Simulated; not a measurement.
# MgTlSe3: one candidate structure, part 2 of 2

Where does MgTlSe3 go from the start given, cubic perovskite type (Pm-3m, No. 221)?

DFT PBE, scalar-relativistic, plane waves, PAW. Earlier steps stand in the parts before.

## 4. The relaxation

The input, input.yaml:

```yaml
crystal:
  lattice:
    - [5.3511422043, 0.0, 0.0]
    - [0.0, 5.3511422043, 0.0]
    - [0.0, 0.0, 5.3511422043]
  atoms:
    - { symbol: Mg, position: [0.0, 0.0, 0.0] }
    - { symbol: Tl, position: [0.5, 0.5, 0.5] }
    - { symbol: Se, position: [0.0, 0.5, 0.5] }
    - { symbol: Se, position: [0.5, 0.0, 0.5] }
    - { symbol: Se, position: [0.5, 0.5, 0.0] }
basis:
  ecutwfc: 420
kpoints:
  mp_grid: { grid: [8, 8, 8] }
hamiltonian:
  xc: pbe
scf:
  occupations: { method: gaussian, width: 0.1 }
output:
  forces: true
  stress: true
  eigenvalues: true
relax:
  adjacent_minimum: "off"
  f_tol: 0.01
  max_steps: 80
  cell: { stress_tol: 0.05 }
```

Run with:

```sh
$ dft run input.yaml --threads 1 --pin off --max-ram 2560MiB --backend cpu --events-out ev --progress --plain --runs-dir out
```

Output, shortened:

```text
Warning: RAYON_NUM_THREADS=1 ignored (pool sized by the plan → 1); use --threads N
[...]
Pseudopotentials: kind: paw
Pseudopotential: Mg, paw, valence charge 10, recommended cutoff 420 eV (normal), Mg.paw
Pseudopotential: Tl, paw, valence charge 13, recommended cutoff 420 eV (normal), Tl.paw
Pseudopotential: Se, paw, valence charge 16, recommended cutoff 420 eV (normal), Se.paw
Functional definition: PBE
[...]
Crystal: 5 atoms, lattice volume = 153.228 Å³
Basis set: ecut = 420 eV, 2945 PW (Γ), exchange–correlation on 72×72×72 points (8 copies of the dense FFT grid, shifted against one another)
Bands: 43, of which v1, the nominal top of the filled ones, is band 36 counted from 1 (35 counted from 0)
Symmetry: 48 space group operations
Space group: Pm-3m (ITA 221), of the structure as read, at distance tolerance 5.4e-5 Å
k-points: 35 of 512
[...]
        0.015492       0.000000       0.000000
        0.000000       0.015492       0.000000
        0.000000       0.000000       0.015492
  P = ⅓ Tr σ = 0.0155 GPa (0.155 kbar)
--- Band table (eV; the first three rows and the last of 35) ---
[...]
--- Relaxed structure (2 steps of the walk, 2 accepted, 1 SCFs on fresh bases) ---
  F+E_penalty+E_count = -29773.27163593 eV   max|allowed force component| = 1.490e-29 eV/Å   (the final SCF, on the basis selected at the relaxed cell)
  cell:  # Å, volume = 153.7680 Å³
    - [5.357415625494103, 8.024708101613482e-36, -5.617295671129437e-35]
    - [8.024708101613482e-36, 5.357415625494103, 1.6049416203226965e-35]
    - [-5.617295671129437e-35, 1.6049416203226965e-35, 5.357415625494103]
  atoms:
    - { symbol: Mg, position: [-1.4996252753599209e-35, 8.997751652159544e-37, -2.9992505507198385e-37] }
    - { symbol: Tl, position: [0.5, 0.5, 0.5] }
    - { symbol: Se, position: [-1.4996252753599199e-36, 0.5, 0.5] }
    - { symbol: Se, position: [0.5, -2.099475385503888e-36, 0.5] }
    - { symbol: Se, position: [0.5, 0.5, -7.798051431871588e-36] }
```

Wall time 40 s (1 thread of Arm Neoverse V2, shared host); peak memory 0.48 GiB.

The steps of the relaxation:

```
step  energy from step 1 (eV/cell)  largest force component (eV/Å)  pressure (GPa)  volume (Å³)
   1                        0.0000                          0.0000            0.14       153.23
   2                       -0.0002                          0.0000            0.02       153.77
   3                       -0.0003                          0.0000            0.02       153.77
```

Step 1 is the start. Step 3 repeats the geometry before it on a plane-wave basis chosen anew for that cell, so its energy need not be comparable with the rows above.

|  | before | after | change |
| --- | --- | --- | --- |
| a (Å) | 5.351 | 5.357 | +0.1 % |
| b (Å) | 5.351 | 5.357 | +0.1 % |
| c (Å) | 5.351 | 5.357 | +0.1 % |
| volume (Å³/atom) | 30.65 | 30.75 | +0.4 % |
| shortest distance (Å) | 2.676 | 2.679 | +0.1 % |
| space group (0.01 Å) | Pm-3m | Pm-3m | same |

Forces and stress were held to the start's 48 operations: a distortion of lower symmetry was not tested.

## 5. Results

What follows sums up all 2 parts. Changes of volume or cell count from the first structure of part 1.

Formation energies count from the elements, computed with the same settings in runs not shown here.

```
                          quantity                                                                      value
                              cell  a = 5.357 Å, b = 5.357 Å, c = 5.357 Å, α = 90.00°, β = 90.00°, γ = 90.00°
                       space group                                                            Pm-3m (No. 221)
                            volume                                                              30.75 Å³/atom
                   gap on the mesh                                                               none (metal)
formation energy from the elements                                                             +0.386 eV/atom
```

**Reading.** The space group stayed Pm-3m, and from the first guess the volume went from 23.91 to 30.75 Å³/atom. The formation energy of +0.39 eV/atom is positive, so the elements lie lower than this structure; another structure of the compound can lie lower. Spin-orbit coupling is left out for Tl. Spin polarisation is off in the runs that give these values; a magnetic solution could lie lower.
